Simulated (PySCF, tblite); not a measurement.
# C₂H₆FGeN: diradical character, part 3 of 4

tblite 0.8.0 and PySCF 2.14.0. Atoms count from 0. The steps go on from the part before.

## 12. Diradical character: TPSSh/def2-SVP, geometry of multiplicity 3

The job: settings as JSON, then the geometry in Å.

```
{"job": {"kind": "bs", "xc": "TPSSh", "basis": "def2-SVP", "rks": true, "grid": 2, "start": "default"}, "charge": 0, "high_spin_multiplicity": 3}
Ge     1.984990    -0.261652     1.368551
F      2.530072     0.752981    -0.025315
N      0.067199    -0.159061     0.350863
C     -0.396033     1.144173     0.018106
C     -0.561803    -1.277458    -0.263032
H     -1.321359     1.149445    -0.579745
H      0.426523     1.647798    -0.524690
H     -0.531418     1.724852     0.947684
H     -0.158967    -2.215692     0.141106
H     -1.659105    -1.244047    -0.130990
H     -0.369252    -1.256197    -1.354467
```

Level: TPSSh/def2-SVP high-spin, broken-symmetry and restricted single points, gas phase.

Log:

```text
high-spin state, multiplicity 3
coarse grid: 43032 points
cycle   1  E = -2310.8036240437  dE = -4.907e-01  |g| = 5.472e-01  |ddm| = 2.281e+00
cycle   2  E = -2309.1760747406  dE =  1.628e+00  |g| = 1.949e+00  |ddm| = 1.685e+00
cycle   3  E = -2310.8804678571  dE = -1.704e+00  |g| = 2.563e-01  |ddm| = 1.522e+00
cycle   4  E = -2310.9064848920  dE = -2.602e-02  |g| = 9.091e-02  |ddm| = 3.173e-01
cycle   5  E = -2310.9093912138  dE = -2.906e-03  |g| = 4.642e-02  |ddm| = 1.148e-01
cycle   6  E = -2310.9103645494  dE = -9.733e-04  |g| = 5.667e-03  |ddm| = 4.092e-02
cycle   7  E = -2310.9103858039  dE = -2.125e-05  |g| = 2.652e-03  |ddm| = 9.741e-03
cycle   8  E = -2310.9103907408  dE = -4.937e-06  |g| = 8.726e-04  |ddm| = 4.339e-03
final grid: 90288 points
cycle   9  E = -2310.9104570963  dE = -2.498e-07  |g| = 1.085e-03  |ddm| = 2.030e-03
cycle  10  E = -2310.9104559474  dE =  1.149e-06  |g| = 2.102e-03  |ddm| = 2.365e-03
cycle  11  E = -2310.9104575790  dE = -1.632e-06  |g| = 1.709e-04  |ddm| = 1.577e-03
cycle  12  E = -2310.9104575957  dE = -1.673e-08  |g| = 5.378e-05  |ddm| = 2.142e-04
cycle  13  E = -2310.9104575994  dE = -3.684e-09  |g| = 3.373e-05  |ddm| = 1.473e-04
converged SCF energy = -2310.9104575994

broken-symmetry state, M_S = 0, start: default guess
coarse grid: 43032 points
cycle   1  E = -2310.7416545464  dE = -5.026e-01  |g| = 6.913e-01  |ddm| = 2.207e+00
cycle   2  E = -2308.5734140782  dE =  2.168e+00  |g| = 2.008e+00  |ddm| = 2.309e+00
cycle   3  E = -2310.8544259758  dE = -2.281e+00  |g| = 4.144e-01  |ddm| = 2.115e+00
cycle   4  E = -2310.9319463776  dE = -7.752e-02  |g| = 1.754e-01  |ddm| = 6.207e-01
cycle   5  E = -2310.9435921756  dE = -1.165e-02  |g| = 5.871e-02  |ddm| = 1.621e-01
cycle   6  E = -2310.9457090110  dE = -2.117e-03  |g| = 8.907e-03  |ddm| = 6.997e-02
cycle   7  E = -2310.9457338513  dE = -2.484e-05  |g| = 4.099e-03  |ddm| = 1.655e-02
cycle   8  E = -2310.9457432346  dE = -9.383e-06  |g| = 6.683e-04  |ddm| = 7.291e-03
final grid: 90288 points
cycle   9  E = -2310.9458282388  dE =  3.381e-07  |g| = 1.170e-03  |ddm| = 2.690e-03
cycle  10  E = -2310.9458190535  dE =  9.185e-06  |g| = 4.142e-03  |ddm| = 6.736e-03
cycle  11  E = -2310.9458288703  dE = -9.817e-06  |g| = 5.921e-04  |ddm| = 5.536e-03
cycle  12  E = -2310.9458290207  dE = -1.504e-07  |g| = 1.191e-04  |ddm| = 5.898e-04
cycle  13  E = -2310.9458290271  dE = -6.398e-09  |g| = 2.704e-05  |ddm| = 1.376e-04
converged SCF energy = -2310.9458290271

<S^2> high spin = 2.0097, broken symmetry = 0.0000
E(HS) - E(BS) = 7763.13 cm-1
J_noodleman = -7763.13 cm-1
J_unprojected = -3881.57 cm-1
J_yamaguchi = -3862.78 cm-1

restricted closed-shell singlet
final grid: 90288 points
cycle   1  E = -2308.8995163185  dE =  1.921e+00  |g| = 2.253e+00  |ddm| = 2.953e+00
cycle   2  E = -2293.2403210965  dE =  1.566e+01  |g| = 7.416e+00  |ddm| = 8.289e+00
cycle   3  E = -2309.0425450933  dE = -1.580e+01  |g| = 2.757e+00  |ddm| = 7.075e+00
cycle   4  E = -2310.4946002324  dE = -1.452e+00  |g| = 1.342e+00  |ddm| = 2.227e+00
cycle   5  E = -2310.7963000253  dE = -3.017e-01  |g| = 7.068e-01  |ddm| = 1.062e+00
cycle   6  E = -2310.9130985716  dE = -1.168e-01  |g| = 3.626e-01  |ddm| = 7.545e-01
cycle   7  E = -2310.9443859753  dE = -3.129e-02  |g| = 7.411e-02  |ddm| = 3.578e-01
cycle   8  E = -2310.9457256680  dE = -1.340e-03  |g| = 1.863e-02  |ddm| = 9.099e-02
cycle   9  E = -2310.9457721615  dE = -4.649e-05  |g| = 1.364e-02  |ddm| = 4.692e-02
cycle  10  E = -2310.9458267051  dE = -5.454e-05  |g| = 2.807e-03  |ddm| = 1.383e-02
cycle  11  E = -2310.9458288022  dE = -2.097e-06  |g| = 8.612e-04  |ddm| = 3.042e-03
cycle  12  E = -2310.9458290224  dE = -2.202e-07  |g| = 1.405e-04  |ddm| = 1.070e-03
cycle  13  E = -2310.9458290272  dE = -4.795e-09  |g| = 3.444e-05  |ddm| = 1.549e-04
converged SCF energy = -2310.9458290272
```

Run time: 1.7 min. Hardware: 1 thread of Intel Xeon at 2.50GHz, shared host; peak memory 0.61 GiB.

What is wrong: the input is at fault (no spin flip in the start), so the broken-symmetry search and J are no result, though the high-spin and closed-shell energies stand.

## 13. Diradical character: CASSCF and SC-NEVPT2/def2-SVP (2,2), geometry of multiplicity 1

The job: settings as JSON, then the geometry in Å.

```
{"job": {"kind": "cas", "basis": "def2-SVP", "active": "magnetic"}, "charge": 0, "high_spin_multiplicity": 3}
Ge     1.818777    -0.483156     1.058960
F      2.231931     1.224244     1.305597
N      0.264138    -0.176133     0.148999
C     -0.279614     1.122285    -0.163682
C     -0.521820    -1.290268    -0.316589
H     -1.285578     1.251126     0.277902
H     -0.380002     1.260826    -1.256722
H      0.382299     1.904443     0.229920
H     -0.044667    -2.244943    -0.039039
H     -1.538529    -1.284283     0.119606
H     -0.636090    -1.279000    -1.416878
```

Level: CASSCF and SC-NEVPT2/def2-SVP spin states, gas phase.

Log:

```text
start orbitals: natural orbitals of the high-spin HF determinant (converged)
active space: 2 electrons in 2 orbitals, 32 closed; orbitals optimised for multiplicities 3 1
macro   0  E = -2308.0095167933  dE =  0.000e+00  |g| = 2.211e-01
macro   1  E = -2308.0161028399  dE = -6.586e-03  |g| = 6.986e-02
macro   2  E = -2308.0170624540  dE = -9.596e-04  |g| = 1.815e-02
macro   3  E = -2308.0171447410  dE = -8.229e-05  |g| = 7.816e-03
macro   4  E = -2308.0171535320  dE = -8.791e-06  |g| = 3.311e-03
macro   5  E = -2308.0171544271  dE = -8.951e-07  |g| = 1.080e-03
macro   6  E = -2308.0171544892  dE = -6.213e-08  |g| = 3.552e-04
macro   7  E = -2308.0171544966  dE = -7.368e-09  |g| = 4.962e-05
CASSCF converged, mean energy = -2308.0171544966
2S+1 = 3  root 0  E(CAS) = -2307.95879073  E(NEVPT2) = -2308.79125381  occupations 1.000 1.000
2S+1 = 1  root 0  E(CAS) = -2308.07551827  E(NEVPT2) = -2308.93784130  occupations 1.929 0.071
2S+1 = 1  root 1  E(CAS) = -2307.84882306  E(NEVPT2) = -2308.78728270  occupations 1.719 0.281
2S+1 = 1  root 2  E(CAS) = -2307.45210743  E(NEVPT2) = -2308.47335227  occupations 1.998 0.002
D(spin-spin) = -0.1481 cm-1, E/D = 0.172
D(spin-orbit) = 0.0003 cm-1, D(total) = -0.1483 cm-1, E/D = 0.170
```

Wall time 17 s (1 thread of Intel Xeon at 2.50GHz, shared host); peak memory 0.61 GiB.

Key values:

| quantity | value |
| --- | --- |
| low less high spin (NEVPT2) | -92.0 kcal/mol |
| diradical index y0 | 0.07 |
| zero-field D | -0.148 cm⁻¹ |

## 14. Diradical character: CASSCF and SC-NEVPT2/def2-SVP (4,4), geometry of multiplicity 1

The job, as its differences from that of step 13:

```diff
@@ -1,2 +1,2 @@
-{"job": {"kind": "cas", "basis": "def2-SVP", "active": "magnetic"}, "charge": 0, "high_spin_multiplicity": 3}
+{"job": {"kind": "cas", "basis": "def2-SVP", "active": "natural", "max": 8, "thr": 0.006, "orbitals": "average"}, "charge": 0, "high_spin_multiplicity": 3}
 Ge     1.818777    -0.483156     1.058960
```

Method: CASSCF and SC-NEVPT2/def2-SVP spin states, gas phase.

Log:

```text
start orbitals: natural orbitals of the high-spin HF determinant (converged)
active space: 4 electrons in 4 orbitals, 31 closed; orbitals optimised for multiplicities 3 1
macro   0  E = -2308.0215769280  dE =  0.000e+00  |g| = 2.254e-01
macro   1  E = -2308.0289380396  dE = -7.361e-03  |g| = 6.937e-02
macro   2  E = -2308.0301915009  dE = -1.253e-03  |g| = 1.992e-02
macro   3  E = -2308.0305253117  dE = -3.338e-04  |g| = 1.451e-02
macro   4  E = -2308.0308257137  dE = -3.004e-04  |g| = 1.833e-02
macro   5  E = -2308.0311879356  dE = -3.622e-04  |g| = 2.272e-02
macro   6  E = -2308.0316184795  dE = -4.305e-04  |g| = 2.682e-02
macro   7  E = -2308.0321731889  dE = -5.547e-04  |g| = 2.592e-02
macro   8  E = -2308.0328685723  dE = -6.954e-04  |g| = 3.372e-02
macro   9  E = -2308.0333573616  dE = -4.888e-04  |g| = 2.371e-02
macro  10  E = -2308.0340539081  dE = -6.965e-04  |g| = 1.100e-01
macro  11  E = -2308.0354080203  dE = -1.354e-03  |g| = 6.253e-02
macro  12  E = -2308.0365292436  dE = -1.121e-03  |g| = 3.999e-02
macro  13  E = -2308.0378108996  dE = -1.282e-03  |g| = 7.680e-02
macro  14  E = -2308.0392893411  dE = -1.478e-03  |g| = 3.113e-02
macro  15  E = -2308.0395104649  dE = -2.211e-04  |g| = 1.000e-02
macro  16  E = -2308.0395372731  dE = -2.681e-05  |g| = 3.851e-03
macro  17  E = -2308.0395439865  dE = -6.713e-06  |g| = 2.223e-03
macro  18  E = -2308.0395467809  dE = -2.794e-06  |g| = 1.764e-03
macro  19  E = -2308.0395481960  dE = -1.415e-06  |g| = 1.287e-03
macro  20  E = -2308.0395487489  dE = -5.530e-07  |g| = 7.299e-04
macro  21  E = -2308.0395488838  dE = -1.349e-07  |g| = 3.400e-04
macro  22  E = -2308.0395489066  dE = -2.281e-08  |g| = 1.666e-04
CASSCF converged, mean energy = -2308.0395489066
2S+1 = 3  root 0  E(CAS) = -2307.97268701  E(NEVPT2) = -2308.78351908  occupations 1.985 1.002 0.998 0.015
2S+1 = 3  root 1  E(CAS) = -2307.78297378  E(NEVPT2) = -2308.68176415  occupations 1.989 1.006 0.995 0.010
2S+1 = 1  root 0  E(CAS) = -2308.10641080  E(NEVPT2) = -2308.92608987  occupations 1.975 1.943 0.056 0.025
2S+1 = 1  root 1  E(CAS) = -2307.88645494  E(NEVPT2) = -2308.74394232  occupations 1.963 1.607 0.393 0.037
2S+1 = 1  root 2  E(CAS) = -2307.76704363  E(NEVPT2) = -2308.65755783  occupations 1.997 1.001 1.000 0.002
D(spin-spin) = -0.1566 cm-1, E/D = 0.008
D(spin-orbit) = -0.0202 cm-1, D(total) = -0.1485 cm-1, E/D = 0.056
```

Run time: 14 s. Hardware: 1 thread of Intel Xeon at 2.50GHz, shared host; peak memory 0.38 GiB.

Key values:

| quantity | value |
| --- | --- |
| low less high spin (NEVPT2) | -89.5 kcal/mol |
| diradical index y0 | 0.06 |
| zero-field D | -0.148 cm⁻¹ |

## 15. Diradical character: HF/def2-SVP, geometry of multiplicity 1

The job, as its differences from that of step 14:

```diff
@@ -1,2 +1,2 @@
-{"job": {"kind": "cas", "basis": "def2-SVP", "active": "natural", "max": 8, "thr": 0.006, "orbitals": "average"}, "charge": 0, "high_spin_multiplicity": 3}
+{"job": {"kind": "bs", "xc": "HF", "basis": "def2-SVP", "rks": true, "grid": 1}, "charge": 0, "high_spin_multiplicity": 3}
 Ge     1.818777    -0.483156     1.058960
```

With the program's defaults for keys left out, this is: HF/def2-SVP high-spin, broken-symmetry and restricted single points, gas phase.

Log:

```text
high-spin state, multiplicity 3
final grid: 90288 points
cycle   1  E = -2307.8095462349  dE = -1.193e-01  |g| = 5.118e-01  |ddm| = 2.313e+00
cycle   2  E = -2307.9287069393  dE = -1.192e-01  |g| = 3.202e-01  |ddm| = 7.312e-01
cycle   3  E = -2307.9701306728  dE = -4.142e-02  |g| = 6.836e-02  |ddm| = 2.455e-01
cycle   4  E = -2307.9760809974  dE = -5.950e-03  |g| = 2.594e-02  |ddm| = 1.374e-01
cycle   5  E = -2307.9770574874  dE = -9.765e-04  |g| = 1.166e-02  |ddm| = 5.060e-02
cycle   6  E = -2307.9773357649  dE = -2.783e-04  |g| = 4.449e-03  |ddm| = 3.519e-02
cycle   7  E = -2307.9773727124  dE = -3.695e-05  |g| = 2.108e-03  |ddm| = 1.475e-02
cycle   8  E = -2307.9773798054  dE = -7.093e-06  |g| = 8.476e-04  |ddm| = 6.668e-03
cycle   9  E = -2307.9773812894  dE = -1.484e-06  |g| = 2.735e-04  |ddm| = 3.224e-03
cycle  10  E = -2307.9773814555  dE = -1.661e-07  |g| = 1.098e-04  |ddm| = 9.336e-04
cycle  11  E = -2307.9773814893  dE = -3.377e-08  |g| = 5.797e-05  |ddm| = 4.006e-04
cycle  12  E = -2307.9773814994  dE = -1.007e-08  |g| = 3.428e-05  |ddm| = 2.040e-04
cycle  13  E = -2307.9773815044  dE = -5.093e-09  |g| = 1.657e-05  |ddm| = 1.848e-04
converged SCF energy = -2307.9773815044

broken-symmetry state, M_S = 0, start: spins of the second site flipped
final grid: 43032 points
cycle   1  E = -2308.0132856926  dE = -4.950e-02  |g| = 6.979e-02  |ddm| = 3.588e-01
cycle   2  E = -2308.0322799372  dE = -1.899e-02  |g| = 5.358e-02  |ddm| = 2.183e-01
cycle   3  E = -2308.0450379570  dE = -1.276e-02  |g| = 4.227e-02  |ddm| = 1.915e-01
cycle   4  E = -2308.0582126895  dE = -1.317e-02  |g| = 4.175e-02  |ddm| = 2.500e-01
cycle   5  E = -2308.0679912668  dE = -9.779e-03  |g| = 3.039e-02  |ddm| = 2.302e-01
cycle   6  E = -2308.0743333265  dE = -6.342e-03  |g| = 2.225e-02  |ddm| = 1.861e-01
cycle   7  E = -2308.0778535948  dE = -3.520e-03  |g| = 1.520e-02  |ddm| = 2.108e-01
cycle   8  E = -2308.0775295186  dE =  3.241e-04  |g| = 1.753e-02  |ddm| = 7.995e-02
cycle   9  E = -2308.0782467018  dE = -7.172e-04  |g| = 3.341e-03  |ddm| = 8.169e-02
cycle  10  E = -2308.0782997008  dE = -5.300e-05  |g| = 1.856e-03  |ddm| = 2.279e-02
cycle  11  E = -2308.0783043943  dE = -4.694e-06  |g| = 7.515e-04  |ddm| = 5.387e-03
cycle  12  E = -2308.0783048748  dE = -4.805e-07  |g| = 4.408e-04  |ddm| = 2.444e-03
cycle  13  E = -2308.0783050617  dE = -1.869e-07  |g| = 1.668e-04  |ddm| = 1.571e-03
cycle  14  E = -2308.0783050910  dE = -2.927e-08  |g| = 5.881e-05  |ddm| = 5.751e-04
cycle  15  E = -2308.0783050964  dE = -5.352e-09  |g| = 2.644e-05  |ddm| = 1.594e-04
converged SCF energy = -2308.0783050964

<S^2> high spin = 2.0421, broken symmetry = 0.0000
E(HS) - E(BS) = 22150.17 cm-1
J_noodleman = -22150.17 cm-1
J_unprojected = -11075.08 cm-1
J_yamaguchi = -10846.99 cm-1

restricted closed-shell singlet
final grid: 43032 points
cycle   1  E = -2308.0179634271  dE = -5.441e-02  |g| = 5.238e-01  |ddm| = 1.117e+00
cycle   2  E = -2308.0443179650  dE = -2.635e-02  |g| = 4.003e-01  |ddm| = 6.899e-01
cycle   3  E = -2308.0781981900  dE = -3.388e-02  |g| = 1.363e-02  |ddm| = 2.937e-01
cycle   4  E = -2308.0782895217  dE = -9.133e-05  |g| = 6.135e-03  |ddm| = 2.823e-02
cycle   5  E = -2308.0783028466  dE = -1.332e-05  |g| = 2.052e-03  |ddm| = 9.442e-03
cycle   6  E = -2308.0783047753  dE = -1.929e-06  |g| = 6.716e-04  |ddm| = 3.679e-03
cycle   7  E = -2308.0783050354  dE = -2.601e-07  |g| = 2.259e-04  |ddm| = 1.179e-03
cycle   8  E = -2308.0783050915  dE = -5.615e-08  |g| = 7.590e-05  |ddm| = 6.857e-04
cycle   9  E = -2308.0783050983  dE = -6.736e-09  |g| = 2.635e-05  |ddm| = 2.887e-04
converged SCF energy = -2308.0783050983
```

It took 9.2 s on 1 thread of Intel Xeon at 2.50GHz, shared host; peak memory 0.38 GiB.

The broken-symmetry state collapsed to a closed shell, so its J has no meaning.

Key values:

| quantity | value |
| --- | --- |
| closed shell less high spin | -63.3 kcal/mol |

## 16. Diradical character: PBE0/def2-SVP, geometry of multiplicity 1

The job, as its differences from that of step 15:

```diff
@@ -1,2 +1,2 @@
-{"job": {"kind": "bs", "xc": "HF", "basis": "def2-SVP", "rks": true, "grid": 1}, "charge": 0, "high_spin_multiplicity": 3}
+{"job": {"kind": "bs", "xc": "PBE0", "basis": "def2-SVP", "rks": true, "grid": 1}, "charge": 0, "high_spin_multiplicity": 3}
 Ge     1.818777    -0.483156     1.058960
```

Level: PBE0/def2-SVP high-spin, broken-symmetry and restricted single points, gas phase.

Log:

```text
high-spin state, multiplicity 3
final grid: 43032 points
cycle   1  E = -2310.3721654358  dE = -2.628e-02  |g| = 1.303e-01  |ddm| = 4.555e-01
cycle   2  E = -2310.3695684746  dE =  2.597e-03  |g| = 1.531e-01  |ddm| = 2.099e-01
cycle   3  E = -2310.3774694377  dE = -7.901e-03  |g| = 3.098e-02  |ddm| = 1.275e-01
cycle   4  E = -2310.3777896440  dE = -3.202e-04  |g| = 5.535e-03  |ddm| = 2.337e-02
cycle   5  E = -2310.3778134702  dE = -2.383e-05  |g| = 2.343e-03  |ddm| = 1.147e-02
cycle   6  E = -2310.3778179522  dE = -4.482e-06  |g| = 6.519e-04  |ddm| = 5.318e-03
cycle   7  E = -2310.3778183802  dE = -4.280e-07  |g| = 3.853e-04  |ddm| = 1.895e-03
cycle   8  E = -2310.3778187669  dE = -3.867e-07  |g| = 1.927e-04  |ddm| = 1.882e-03
cycle   9  E = -2310.3778191194  dE = -3.525e-07  |g| = 2.086e-04  |ddm| = 1.719e-03
cycle  10  E = -2310.3778183029  dE =  8.165e-07  |g| = 1.519e-04  |ddm| = 4.460e-03
cycle  11  E = -2310.3778176132  dE =  6.897e-07  |g| = 6.255e-05  |ddm| = 7.756e-03
cycle  12  E = -2310.3778175871  dE =  2.607e-08  |g| = 1.972e-05  |ddm| = 1.631e-03
cycle  13  E = -2310.3778175867  dE =  3.902e-10  |g| = 9.920e-06  |ddm| = 2.747e-04
converged SCF energy = -2310.3778175867

broken-symmetry state, M_S = 0, start: spins of the second site flipped
final grid: 43032 points
cycle   1  E = -2310.4660561115  dE = -9.413e-02  |g| = 2.476e-01  |ddm| = 1.046e+00
cycle   2  E = -2310.3611503610  dE =  1.049e-01  |g| = 5.251e-01  |ddm| = 8.124e-01
cycle   3  E = -2310.5070145277  dE = -1.459e-01  |g| = 4.339e-02  |ddm| = 5.073e-01
cycle   4  E = -2310.5090661412  dE = -2.052e-03  |g| = 2.919e-02  |ddm| = 8.708e-02
cycle   5  E = -2310.5098862518  dE = -8.201e-04  |g| = 1.342e-02  |ddm| = 4.556e-02
cycle   6  E = -2310.5103270433  dE = -4.408e-04  |g| = 6.320e-03  |ddm| = 5.004e-02
cycle   7  E = -2310.5104301111  dE = -1.031e-04  |g| = 3.876e-03  |ddm| = 2.860e-02
cycle   8  E = -2310.5104429785  dE = -1.287e-05  |g| = 8.915e-04  |ddm| = 8.816e-03
cycle   9  E = -2310.5104435210  dE = -5.425e-07  |g| = 1.509e-04  |ddm| = 1.946e-03
cycle  10  E = -2310.5104435371  dE = -1.613e-08  |g| = 7.077e-05  |ddm| = 2.143e-04
cycle  11  E = -2310.5104435408  dE = -3.697e-09  |g| = 4.680e-05  |ddm| = 1.616e-04
converged SCF energy = -2310.5104435408

<S^2> high spin = 2.0109, broken symmetry = 0.0000
E(HS) - E(BS) = 29108.03 cm-1
J_noodleman = -29108.03 cm-1
J_unprojected = -14554.02 cm-1
J_yamaguchi = -14475.16 cm-1

restricted closed-shell singlet
final grid: 43032 points
cycle   1  E = -2309.8805594646  dE =  5.338e-01  |g| = 1.492e+00  |ddm| = 1.991e+00
cycle   2  E = -2308.8419157610  dE =  1.039e+00  |g| = 2.681e+00  |ddm| = 3.441e+00
cycle   3  E = -2310.4589691256  dE = -1.617e+00  |g| = 4.308e-01  |ddm| = 2.128e+00
cycle   4  E = -2310.4982085717  dE = -3.924e-02  |g| = 2.620e-01  |ddm| = 5.968e-01
cycle   5  E = -2310.5100863825  dE = -1.188e-02  |g| = 4.121e-02  |ddm| = 1.895e-01
cycle   6  E = -2310.5103720873  dE = -2.857e-04  |g| = 1.633e-02  |ddm| = 4.554e-02
cycle   7  E = -2310.5104382316  dE = -6.614e-05  |g| = 4.684e-03  |ddm| = 1.732e-02
cycle   8  E = -2310.5104434717  dE = -5.240e-06  |g| = 4.988e-04  |ddm| = 4.527e-03
cycle   9  E = -2310.5104435401  dE = -6.841e-08  |g| = 9.102e-05  |ddm| = 7.663e-04
cycle  10  E = -2310.5104435420  dE = -1.878e-09  |g| = 3.818e-05  |ddm| = 1.082e-04
converged SCF energy = -2310.5104435420
```

Run time: 38 s. Hardware: 1 thread of Intel Xeon at 2.50GHz, shared host; peak memory 0.48 GiB.

The broken-symmetry state collapsed to a closed shell, so its J has no meaning.

Key values:

| quantity | value |
| --- | --- |
| closed shell less high spin | -83.2 kcal/mol |

(Part 3 of 4 ends here.)
